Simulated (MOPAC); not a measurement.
# SiCNF2 (SMILES N#C[Si](F)F): PM3

Aim: the vertical ionisation energy of SiCNF2 at PM3, from 2 runs. 

The calculation is run with MOPAC 23.2.5.

7 further runs of the same task are left out: 1 that didn't finish, 6 set aside as unsound or not needed.

### 1 Starting point

SiCNF2: 5 atoms, total charge 0, spin state doublet. SMILES: `N#C[Si](F)F`. The shape was relaxed beforehand at PM3.

Bond lengths: N1–C2 1.161 Å, C2–Si3 1.754 Å, Si3–F4 1.575 Å, Si3–F5 1.575 Å. Angles: N1–C2–Si3 175.7°, C2–Si3–F4 113.8°, C2–Si3–F5 113.8°, F4–Si3–F5 108.1°.

### 2 The harmonic vibrations at PM3

Input file job.mop:

```
THERMO UHF DOUBLET FORCE PM3 AUX(PRECISION=6) THREADS=1
CF2NSi

N      1.445743 1    -1.115877 1     1.349383 1
C      0.761135 1    -0.577420 1     0.581670 1
Si    -0.191743 1     0.196037 1    -0.671928 1
F     -1.661015 1    -0.358873 1    -0.786579 1
F     -0.271269 1     1.762631 1    -0.532556 1
```

Started as:

```bash
$ mopac job.mop
```

job.out:

```text
MOPAC v23.2.5
PM3 CALCULATION RESULTS
[...]
           Empirical Formula: C N Si F2  =     5 atoms
      MOLECULAR POINT GROUP   :   Cs
[...]
 DIPOLE           X         Y         Z       TOTAL
 POINT-CHG.     2.135     1.794     0.023     2.789
 HYBRID        -0.177    -1.157    -0.014     1.171
 SUM            1.958     0.636     0.009     2.059
          GRADIENT NORM =   0.08320
[...]
          ZERO POINT ENERGY       8.990 KCAL/MOL
[...]
 FREQUENCY           151.14         C 2 -- Si3         +32.4% (144.1%)      0.0%
[...]
 FREQUENCY           199.04         C 2 -- Si3         +38.6% (146.0%)     72.6%
[...]
 FREQUENCY           553.29         C 2 -- Si3         +78.7% (171.0%)     93.2%
[...]
 FREQUENCY           900.71         Si3 -- F 4         +43.1% ( 75.2%)     76.9%
[...]
 FREQUENCY           970.24         Si3 -- F 5         +42.0% ( 78.9%)     87.4%
[...]
 FREQUENCY          2384.64         N 1 -- C 2         +75.3% (100.0%)    100.0%
[...]
   TEMP. (K)   PARTITION FUNCTION   H.O.F.    ENTHALPY  HEAT CAPACITY ENTROPY
                                   KCAL/MOL   CAL/MOLE    CAL/K/MOL  CAL/K/MOL
 298.00  VIB.     0.6147D+01                  1571.7688    10.3251     8.8832
         ROT.     0.1202D+06                   888.2803     2.9808    26.2245
         INT.     0.7387D+06                  2460.0491    13.3059    35.1076
         TRA.     0.8545D+27                  1480.4672     4.9680    39.4705
         TOT.                     -144.552    3940.5163    18.2739    74.5781
 200.00  VIB.     0.2588D+01                   680.3192     7.6699     5.2909
         ROT.     0.6607D+05                   596.1613     2.9808    25.0358
[...]
           FORCE CONSTANT IN CARTESIAN COORDINATES (Millidynes/A)
    ATOM   CHEMICAL       X               Y               Z
   NUMBER   SYMBOL  FORCE CONSTANT  FORCE CONSTANT  FORCE CONSTANT
      1       N       21.260970        0.211502        0.203686
      2       C       23.287635        0.821001        0.995764
      3      Si        4.866310        2.833632        7.623695
      4       F        1.431875        1.046765        3.953476
      5       F        1.428064        0.955858        4.048193
[...]
 * JOB ENDED NORMALLY *
[...]
```

It took 0.14 s on 1 thread of AMD EPYC 7R43 (Zen 3), shared host.

### 3 The singlet cation: a single-point energy at PM3

Input file mol.mop:

```
charge=1 disp 1scf singlet pm3 aux(precision=9) threads=1
CF2NSi

N      1.445743 1    -1.115877 1     1.349383 1
C      0.761135 1    -0.577420 1     0.581670 1
Si    -0.191743 1     0.196037 1    -0.671928 1
F     -1.661015 1    -0.358873 1    -0.786579 1
F     -0.271269 1     1.762631 1    -0.532556 1
```

Started as:

```bash
$ mopac mol.mop
```

mol.out:

```text
MOPAC v23.2.5
PM3 CALCULATION RESULTS
[...]
           Empirical Formula: C N Si F2  =     5 atoms
      MOLECULAR POINT GROUP   :   Cs
[...]
     SCF FIELD WAS ACHIEVED
[...]
                              SUM =         44.51496 KCAL/MOL = FINAL HEAT OF FORMATION
          TOTAL ENERGY            =      -1228.38506 EV
          ELECTRONIC ENERGY       =      -2653.51513 EV
          CORE-CORE REPULSION     =       1425.13007 EV
          COSMO AREA              =        109.80 SQUARE ANGSTROMS
          COSMO VOLUME            =         95.95 CUBIC ANGSTROMS
          IONIZATION POTENTIAL    =         16.509291 EV
          HOMO LUMO ENERGIES (EV) =        -16.509 -8.088
          NO. OF FILLED LEVELS    =         13
          MOLECULAR WEIGHT        =         92.1000         POINT GROUP:  Cs
[...]
                             CARTESIAN COORDINATES
   1    N        1.445743000    -1.115877000     1.349383000
   2    C        0.761135000    -0.577420000     0.581670000
   3   Si       -0.191743000     0.196037000    -0.671928000
   4    F       -1.661015000    -0.358873000    -0.786579000
   5    F       -0.271269000     1.762631000    -0.532556000
           Empirical Formula: C N Si F2  =     5 atoms
      MOLECULAR POINT GROUP   :   Cs
[...]
              NET ATOMIC CHARGES AND DIPOLE CONTRIBUTIONS
  ATOM NO.   TYPE          CHARGE      No. of ELECS.   s-Pop       p-Pop
    1          N           0.141664        4.8583     1.72954     3.12880
    2          C          -0.459963        4.4600     1.37012     3.08985
    3         Si           1.717087        2.2829     0.72250     1.56041
    4          F          -0.199372        7.1994     1.60917     5.59020
    5          F          -0.199416        7.1994     1.60920     5.59021
 DIPOLE           X         Y         Z       TOTAL
 POINT-CHG.     0.234     0.287    -3.704     3.723
 HYBRID         0.458    -0.158    -1.198     1.292
 SUM            0.691     0.130    -4.902     4.953
[...]
 * JOB ENDED NORMALLY *
[...]
```

It took 0.04 s on 1 thread of AMD EPYC 7R43 (Zen 3), shared host.

### 4 Summary of results

Level: PM3.

| quantity | value |
| --- | --- |
| run 2, PM3: heat of formation | -144.6 kcal/mol |
| run 2, PM3: lowest harmonic wavenumber | 151 cm⁻¹ |
| run 2, PM3: highest harmonic wavenumber | 2385 cm⁻¹ |
| run 2, PM3: zero-point energy | 37.6 kJ/mol |
| singlet cation: total energy | -45.14232 Eh |
| singlet cation: HOMO energy | -16.51 eV |
| singlet cation: LUMO energy | -8.09 eV |
| singlet cation: HOMO–LUMO gap | 8.42 eV |
| singlet cation: heat of formation | 44.5 kcal/mol |
| vertical ionisation energy (to the singlet cation) | 8.199 eV |

What this shows: Removing an electron at fixed nuclei costs 8.20 eV (791 kJ/mol). Only the singlet of the ionised species was computed; a triplet could lie lower. All 9 modes (run 2, PM3) are real, so the shape is a minimum at this level.
